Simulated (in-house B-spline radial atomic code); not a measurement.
# Lv⁶⁰⁺: ionisation energy by several methods

Aim: the ionisation energy of Lv⁶⁰⁺ by several methods, each as the difference of two self-consistent energies (Lv⁶⁰⁺ and the next ion, [Kr] 4d10 4f9).

Program: in-house B-spline radial atomic code version 1. Level of theory: scalar-relativistic (X2C), several functionals, spin-polarised; spherical all-electron atom at the radial basis limit. These are calculated values, not measurements, unless marked.

### 1 The system

* element: livermorium (Z = 116)
* charge: +60
* electrons: 56
* configuration: [Kr] 4d10 4f10
* nucleus: Fermi, rms radius 6.123 fm

Outer shells as boxes (Hund's rule):

[Kr] 4d10 4f10
```
[Kr] core
4d [↑↓][↑↓][↑↓][↑↓][↑↓]
4f [↑↓][↑↓][↑↓][↑ ][↑ ][↑ ][↑ ]
```

Where spins are not typed, each open shell is filled with up spins first.

The configuration is taken from the isoelectronic series, and need not be the lowest at this charge.

### 2 BLYP, a GGA

The run's settings:

```ini
Z = 116
electrons = 56.0
configuration = [Kr] 4d10 4f10
hamiltonian = x2c
method = b88,lyp
spin_polarised = True
nucleus = fermi
rms_radius = 6.122588435307758
mass_number = 293
atomic_mass = 293.204583
speed_of_light = 137.035999084
```

The program writes no log. Results of the run, from its result record (rounded, main fields):

```text
{
  "status": "converged",
  "scf [iteration, energy, orbital gradient]": [
    [1, -49047.2970967, 9.27],
    [2, -49238.000363, 2.58],
    [3, -49252.0195039, 0.924],
    [4, -49253.9005048, 0.332],
    [5, -49254.1542437, 0.0932],
    [6, -49254.1779914, 0.00192],
    [7, -49254.1779981, 6.84e-06],
    [8, -49254.1779981, 2.84e-07]
  ],
  "energy [hartree]": {"total": -49254.1779981, "kinetic": 74434.383552, "nuclear": -133669.43253, "coulomb": 10634.9198134, "xc": -654.048833824},
  "orbitals [hartree, bohr; first row names the columns]": [
    ["name", "occ", "eps", "<r>", "<r^2>", "<1/r>", "r_max"],
    ["1s up", 1.0, -7846.7371, 0.0080598, 0.00010075, 262.9, 0.0035915],
    ["1s down", 1.0, -7846.7379, 0.0080598, 0.00010075, 262.9, 0.0035915],
    ["2s up", 1.0, -1710.9233, 0.037079, 0.0017098, 66.791, 0.031562],
    ["2s down", 1.0, -1710.9144, 0.037078, 0.0017097, 66.792, 0.031561],
    ["2p up", 3.0, -1303.1376, 0.038284, 0.0018281, 34.801, 0.028936],
    ["2p down", 3.0, -1303.1257, 0.038283, 0.001828, 34.802, 0.028936],
    ["3s up", 1.0, -539.43756, 0.099552, 0.011533, 22.011, 0.093044],
    ["3s down", 1.0, -539.16907, 0.099512, 0.011524, 22.025, 0.093021],
    ["3p up", 3.0, -430.54966, 0.10909, 0.013957, 13.752, 0.1014],
    ["3p down", 3.0, -430.22563, 0.10904, 0.013944, 13.761, 0.10137],
    ["3d up", 5.0, -360.81606, 0.10272, 0.012313, 11.65, 0.085105],
    ["3d down", 5.0, -360.54845, 0.10265, 0.012296, 11.658, 0.085057],
    ["4s up", 1.0, -225.65407, 0.2096, 0.049835, 9.2247, 0.20446],
    ["4s down", 1.0, -225.21283, 0.20971, 0.049885, 9.2144, 0.2045],
    ["4p up", 3.0, -188.80668, 0.23316, 0.061906, 6.446, 0.22788],
    ["4p down", 3.0, -188.42064, 0.23333, 0.061989, 6.4382, 0.22794],
    ["4d up", 5.0, -162.12093, 0.23965, 0.065922, 5.5901, 0.23081],
    ["4d down", 5.0, -161.74502, 0.23989, 0.066045, 5.5824, 0.23091],
    ["4f up", 7.0, -141.25471, 0.22199, 0.055963, 5.198, 0.1901],
    ["4f down", 3.0, -140.794, 0.22228, 0.056124, 5.1928, 0.19029]
  ],
  "sum_r [bohr^k]": {"-1": 1276.233, "1": 8.637608, "2": 1.935746},
  "ionisation_energy [hartree]": 142.62426
}
```

Wall time 0.23 s (1 thread, shared host).

The run also solves the next ion with the same method; the record keeps the difference, ionisation_energy.

### 3 exchange-only LDA

Settings: those of step 2 with these lines changed.

```diff
@@ -4,3 +4,3 @@
 hamiltonian = x2c
-method = b88,lyp
+method = lda,
 spin_polarised = True
```

Results of the run:

```text
{
  "status": "converged",
  "iterations": 8,
  "energy [hartree]": {"total": -49211.3722962, "kinetic": 74299.0283201, "nuclear": -133531.445231, "coulomb": 10631.8668959, "xc": -610.822281341},
  "orbitals [hartree, bohr; first row names the columns]": [
    ["name", "occ", "eps", "<r>"],
    ["1s up", 1.0, -7838.1652, 0.0080704],
    ["1s down", 1.0, -7838.1661, 0.0080704],
    ["2s up", 1.0, -1708.9871, 0.037116],
    ["2s down", 1.0, -1708.9715, 0.037115],
    ["2p up", 3.0, -1302.6748, 0.038294],
    ["2p down", 3.0, -1302.6558, 0.038293],
    ["3s up", 1.0, -538.83378, 0.099635],
    ["3s down", 1.0, -538.55055, 0.099598],
    ["3p up", 3.0, -430.33391, 0.10913],
    ["3p down", 3.0, -430.00078, 0.10908],
    ["3d up", 5.0, -360.6807, 0.10274],
    ["3d down", 5.0, -360.40001, 0.10267],
    ["4s up", 1.0, -225.37619, 0.20971],
    ["4s down", 1.0, -224.93158, 0.20981],
    ["4p up", 3.0, -188.63229, 0.23325],
    ["4p down", 3.0, -188.23672, 0.23342],
    ["4d up", 5.0, -161.99061, 0.23972],
    ["4d down", 5.0, -161.60677, 0.23995],
    ["4f up", 7.0, -141.15205, 0.22199],
    ["4f down", 3.0, -140.69116, 0.22227]
  ],
  "sum_r [bohr^k]": {"-1": 1274.627, "1": 8.639647, "2": 1.936705},
  "ionisation_energy [hartree]": 142.521571
}
```

It took 0.21 s on 1 thread, shared host.

### 4 PBE, a GGA

Settings: those of step 3 with these lines changed.

```diff
@@ -4,3 +4,3 @@
 hamiltonian = x2c
-method = lda,
+method = pbe,pbe
 spin_polarised = True
```

Results of the run:

```text
{
  "status": "converged",
  "iterations": 8,
  "energy [hartree]": {"total": -49251.7541263, "kinetic": 74428.5023563, "nuclear": -133663.31619, "coulomb": 10634.6663525, "xc": -651.606644814},
  "orbitals [hartree, bohr; first row names the columns]": [
    ["name", "occ", "eps", "<r>"],
    ["1s up", 1.0, -7846.1663, 0.0080601],
    ["1s down", 1.0, -7846.1671, 0.0080601],
    ["2s up", 1.0, -1710.8059, 0.03708],
    ["2s down", 1.0, -1710.7971, 0.037079],
    ["2p up", 3.0, -1303.0317, 0.038286],
    ["2p down", 3.0, -1303.02, 0.038285],
    ["3s up", 1.0, -539.42866, 0.099553],
    ["3s down", 1.0, -539.16089, 0.099513],
    ["3p up", 3.0, -430.53931, 0.1091],
    ["3p down", 3.0, -430.21456, 0.10904],
    ["3d up", 5.0, -360.80938, 0.10273],
    ["3d down", 5.0, -360.54174, 0.10266],
    ["4s up", 1.0, -225.67492, 0.20961],
    ["4s down", 1.0, -225.2358, 0.20973],
    ["4p up", 3.0, -188.8298, 0.23315],
    ["4p down", 3.0, -188.44728, 0.23332],
    ["4d up", 5.0, -162.14069, 0.23964],
    ["4d down", 5.0, -161.76806, 0.23989],
    ["4f up", 7.0, -141.27234, 0.22199],
    ["4f down", 3.0, -140.81227, 0.22229]
  ],
  "sum_r [bohr^k]": {"-1": 1276.169, "1": 8.637551, "2": 1.935625},
  "ionisation_energy [hartree]": 142.642013
}
```

Wall time 0.34 s (1 thread, shared host).

### 5 LDA (VWN5)

Settings: those of step 4 with these lines changed.

```diff
@@ -4,3 +4,3 @@
 hamiltonian = x2c
-method = pbe,pbe
+method = lda,vwn
 spin_polarised = True
```

Results of the run:

```text
{
  "status": "converged",
  "iterations": 8,
  "energy [hartree]": {"total": -49218.9486088, "kinetic": 74301.0745505, "nuclear": -133534.007503, "coulomb": 10632.4050589, "xc": -618.420715586},
  "orbitals [hartree, bohr; first row names the columns]": [
    ["name", "occ", "eps", "<r>"],
    ["1s up", 1.0, -7838.3513, 0.0080704],
    ["1s down", 1.0, -7838.3521, 0.0080704],
    ["2s up", 1.0, -1709.1448, 0.037115],
    ["2s down", 1.0, -1709.1294, 0.037115],
    ["2p up", 3.0, -1302.8302, 0.038294],
    ["2p down", 3.0, -1302.8115, 0.038293],
    ["3s up", 1.0, -538.97097, 0.099633],
    ["3s down", 1.0, -538.69513, 0.099597],
    ["3p up", 3.0, -430.4684, 0.10913],
    ["3p down", 3.0, -430.1444, 0.10908],
    ["3d up", 5.0, -360.81608, 0.10274],
    ["3d down", 5.0, -360.54289, 0.10267],
    ["4s up", 1.0, -225.49596, 0.2097],
    ["4s down", 1.0, -225.06779, 0.2098],
    ["4p up", 3.0, -188.74959, 0.23324],
    ["4p down", 3.0, -188.36982, 0.2334],
    ["4d up", 5.0, -162.10666, 0.23969],
    ["4d down", 5.0, -161.7385, 0.23992],
    ["4f up", 7.0, -141.26861, 0.22197],
    ["4f down", 3.0, -140.82471, 0.22224]
  ],
  "sum_r [bohr^k]": {"-1": 1274.65, "1": 8.638993, "2": 1.936352},
  "ionisation_energy [hartree]": 142.65658
}
```

It took 0.22 s on 1 thread, shared host.

### 6 Results

| method | rung | total energy (hartree) | ΔSCF (eV) | −ε highest (eV) |
| --- | --- | --- | --- | --- |
| exchange-only LDA | LDA | -49211.3723 | 3878.21 | 3828.40 (4f down) |
| LDA (VWN5) | LDA | -49218.9486 | 3881.88 | 3832.04 (4f down) |
| BLYP | GGA | -49254.1780 | 3881.00 | 3831.20 (4f down) |
| PBE | GGA | -49251.7541 | 3881.49 | 3831.70 (4f down) |

For the ionisation energy the methods span 3.67 eV, from exchange-only LDA (3878.21 eV) to LDA (VWN5) (3881.88 eV), which is 0.095 % of the mean. No tabulated value is at hand. Relativistic terms that a run leaves out are large in so heavy an atom.

Members of this set that are not shown: 3 used exact exchange with fractional occupations of an open shell, which is unsound here.

Cost against accuracy (CPU time on one thread of a shared host; * marks runs that also wrote radial tables):

| method | CPU time |
| --- | --- |
| exchange-only LDA | 0.21 s |
| LDA (VWN5) | 0.22 s |
| BLYP | 0.23 s |
| PBE | 0.34 s |
